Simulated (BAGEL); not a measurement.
# HF/3-21G (density fitting with qzvpp-jkfit) run of C2H5FSi (SMILES F/C=C\[SiH3])

Aim: the vertical singlet–triplet gap of C2H5FSi at HF/3-21G (density fitting with qzvpp-jkfit), from 2 runs. 

The calculation is run with BAGEL 1.2.2.

## Step 1: The system as given

C2H5FSi has 9 atoms, charge 0, and is taken as a singlet. As SMILES, `F/C=C\[SiH3]`. Geometry: a GFN2-xTB relaxation, a rough one for these elements and not checked as a minimum.

Bond lengths: F1–C2 1.346 Å, C2–C3 1.319 Å, C3–Si4 1.886 Å, C2–H5 1.083 Å, C3–H6 1.080 Å, Si4–H7 1.458 Å, Si4–H8 1.466 Å, Si4–H9 1.466 Å. Some angles: F1–C2–C3 122.4°, C2–C3–Si4 125.4°, F1–C2–H5 110.7°, C3–C2–H5 126.9°, C2–C3–H6 116.0°, Si4–C3–H6 118.6°, C3–Si4–H7 110.5°, C3–Si4–H8 107.2°, C3–Si4–H9 107.3°, H7–Si4–H8 111.0°.

## Step 2: The energy at HF/3-21G (density fitting with qzvpp-jkfit)

Contents of calc.json:

```json
{ "bagel" : [

{
  "title" : "molecule",
  "basis" : "3-21g",
  "df_basis" : "qzvpp-jkfit",
  "angstrom" : true,
  "geometry" : [
    { "atom" : "F", "xyz" : [      -0.363650,       0.881310,      -1.895510 ] },
    { "atom" : "C", "xyz" : [       0.640970,       0.977740,      -1.005370 ] },
    { "atom" : "C", "xyz" : [       0.640900,       0.314300,       0.134320 ] },
    { "atom" : "Si", "xyz" : [      -0.717410,      -0.857350,       0.716930 ] },
    { "atom" : "H", "xyz" : [       1.406220,       1.655860,      -1.363830 ] },
    { "atom" : "H", "xyz" : [       1.498580,       0.468560,       0.772100 ] },
    { "atom" : "H", "xyz" : [      -1.776080,      -0.946660,      -0.281530 ] },
    { "atom" : "H", "xyz" : [      -0.094650,      -2.165590,       0.940680 ] },
    { "atom" : "H", "xyz" : [      -1.234880,      -0.328170,       1.982210 ] }
  ]
},

{
  "title" : "hf"
},

{
  "title" : "print",
  "file" : "orbitals.molden",
  "orbitals" : true
}

]}
```

Launch:

```sh
$ BAGEL_NUM_THREADS=1 BAGEL calc.json > calc.out
```

What it wrote:

```text
* using 1 threads per process

  ===============================================================
  ===============================================================

  *** Geometry ***

  { "atom" : "F", "xyz" : [     -0.687199,      1.665435,     -3.581995 ] },
  { "atom" : "C", "xyz" : [      1.211258,      1.847661,     -1.899874 ] },
  { "atom" : "C", "xyz" : [      1.211125,      0.593941,      0.253828 ] },
  { "atom" : "Si", "xyz" : [     -1.355708,     -1.620157,      1.354801 ] },
  { "atom" : "H", "xyz" : [      2.657371,      3.129122,     -2.577265 ] },
  { "atom" : "H", "xyz" : [      2.831906,      0.885450,      1.459058 ] },
  { "atom" : "H", "xyz" : [     -3.356305,     -1.788928,     -0.532015 ] },
  { "atom" : "H", "xyz" : [     -0.178863,     -4.092372,      1.777628 ] },
  { "atom" : "H", "xyz" : [     -2.333585,     -0.620151,      3.745834 ] },

  Number of auxiliary basis functions:      445

  Since a DF basis is specified, we compute 2- and 3-index integrals:
    o Being stored without compression. Storage requirement is 0.009 GB

  Number of basis functions:       50
  Number of electrons      :       40

    * METHOD: MOLECULE                             0.15

  *** RHF ***

  === Nuclear Repulsion ===
   152.7080040210

      * DIIS with orbital gradients will be used.

  === RHF iteration (3-21g) ===
      0       -464.38740714          0.01955717           0.03
      1       -464.45857109          0.00976969           0.02
      2       -464.47430622          0.00172186           0.03
      3       -464.47526186          0.00032629           0.02
      4       -464.47530653          0.00012031           0.02
      5       -464.47531451          0.00002907           0.02
      6       -464.47531503          0.00001596           0.02
      7       -464.47531512          0.00000375           0.02
      8       -464.47531512          0.00000101           0.02
      9       -464.47531512          0.00000041           0.02
     10       -464.47531512          0.00000013           0.03
     11       -464.47531512          0.00000003           0.03
     12       -464.47531512          0.00000001           0.02
     13       -464.47531512          0.00000001           0.03
    * SCF iteration converged.

    * Permanent dipole moment:
           (   -0.572361,    -0.167030,    -0.313152) a.u.

    * METHOD: HF                                   0.43

    * METHOD: PRINT                                0.01

  ===============================================================
```

Wall time 0.81 s (1 thread of AMD EPYC 7B13 (Zen 3), shared host); peak memory 0.08 GiB.

## Step 3: The triplet

Contents of calc.json:

```json
{ "bagel": [

{
  "title": "molecule",
  "basis": "3-21g",
  "df_basis": "qzvpp-jkfit",
  "angstrom": true,
  "geometry": [
    { "atom": "F", "xyz": [   -0.363650,    0.881310,   -1.895510 ] },
    { "atom": "C", "xyz": [    0.640970,    0.977740,   -1.005370 ] },
    { "atom": "C", "xyz": [    0.640900,    0.314300,    0.134320 ] },
    { "atom": "Si", "xyz": [   -0.717410,   -0.857350,    0.716930 ] },
    { "atom": "H", "xyz": [    1.406220,    1.655860,   -1.363830 ] },
    { "atom": "H", "xyz": [    1.498580,    0.468560,    0.772100 ] },
    { "atom": "H", "xyz": [   -1.776080,   -0.946660,   -0.281530 ] },
    { "atom": "H", "xyz": [   -0.094650,   -2.165590,    0.940680 ] },
    { "atom": "H", "xyz": [   -1.234880,   -0.328170,    1.982210 ] }
  ]
},
{
  "title": "uhf",
  "nopen": 2
},
{
  "title": "print",
  "file": "orbitals.molden",
  "orbitals": true
}

]}
```

Launch:

```sh
$ BAGEL_NUM_THREADS=1 BAGEL calc.json > calc.out
```

What it wrote:

```text
* using 1 threads per process

  ===============================================================
  ===============================================================

  *** Geometry ***

  { "atom" : "F", "xyz" : [     -0.687199,      1.665435,     -3.581995 ] },
  { "atom" : "C", "xyz" : [      1.211258,      1.847661,     -1.899874 ] },
  { "atom" : "C", "xyz" : [      1.211125,      0.593941,      0.253828 ] },
  { "atom" : "Si", "xyz" : [     -1.355708,     -1.620157,      1.354801 ] },
  { "atom" : "H", "xyz" : [      2.657371,      3.129122,     -2.577265 ] },
  { "atom" : "H", "xyz" : [      2.831906,      0.885450,      1.459058 ] },
  { "atom" : "H", "xyz" : [     -3.356305,     -1.788928,     -0.532015 ] },
  { "atom" : "H", "xyz" : [     -0.178863,     -4.092372,      1.777628 ] },
  { "atom" : "H", "xyz" : [     -2.333585,     -0.620151,      3.745834 ] },

  Number of auxiliary basis functions:      445

  Since a DF basis is specified, we compute 2- and 3-index integrals:
    o Being stored without compression. Storage requirement is 0.009 GB

  Number of basis functions:       50
  Number of electrons      :       40

    * METHOD: MOLECULE                             0.14

  *** Open-shell HF ***

  === Nuclear Repulsion ===
   152.7080040210

      * DIIS with orbital gradients will be used.

  === UHF iteration (3-21g) ===
      0       -464.21830794          0.03777487           0.05
      1       -464.31601746          0.01785654           0.06
      2       -464.33342350          0.00960958           0.06
      3       -464.33814053          0.00173338           0.06
      4       -464.33911668          0.00052451           0.06
      5       -464.33927099          0.00021516           0.05
      6       -464.33933244          0.00005752           0.05
      7       -464.33934215          0.00001685           0.05
      8       -464.33934377          0.00000247           0.05
      9       -464.33934387          0.00000131           0.05
     10       -464.33934390          0.00000078           0.05
     11       -464.33934391          0.00000039           0.05
     12       -464.33934391          0.00000012           0.05
     13       -464.33934391          0.00000003           0.05
     14       -464.33934391          0.00000001           0.05
     15       -464.33934391          0.00000001           0.05
    * SCF iteration converged.

    * S^2 (UHF) is 2.0208

    * Permanent dipole moment:
           (   -0.557001,    -0.071270,    -0.462205) a.u.

    * METHOD: UHF                                  0.94

    * METHOD: PRINT                                0.01

  ===============================================================
```

Wall time 1.3 s (1 thread of AMD EPYC 7B13 (Zen 3), shared host); peak memory 0.08 GiB.

## Step 4: Results

Level: HF/3-21G (density fitting with qzvpp-jkfit).

| quantity | value |
| --- | --- |
| singlet: total energy | -464.47532 Eh |
| singlet: dipole moment | 1.71 D |
| singlet: HOMO energy | -10.35 eV |
| singlet: LUMO energy | 4.12 eV |
| singlet: HOMO–LUMO gap | 14.47 eV |
| triplet: total energy | -464.33934 Eh |
| triplet: dipole moment | 1.85 D |
| triplet: ⟨S²⟩ | 2.021 |
| vertical energy of the triplet above the singlet | 3.700 eV |

At this shape the triplet lies 3.70 eV (85 kcal/mol) above the singlet.
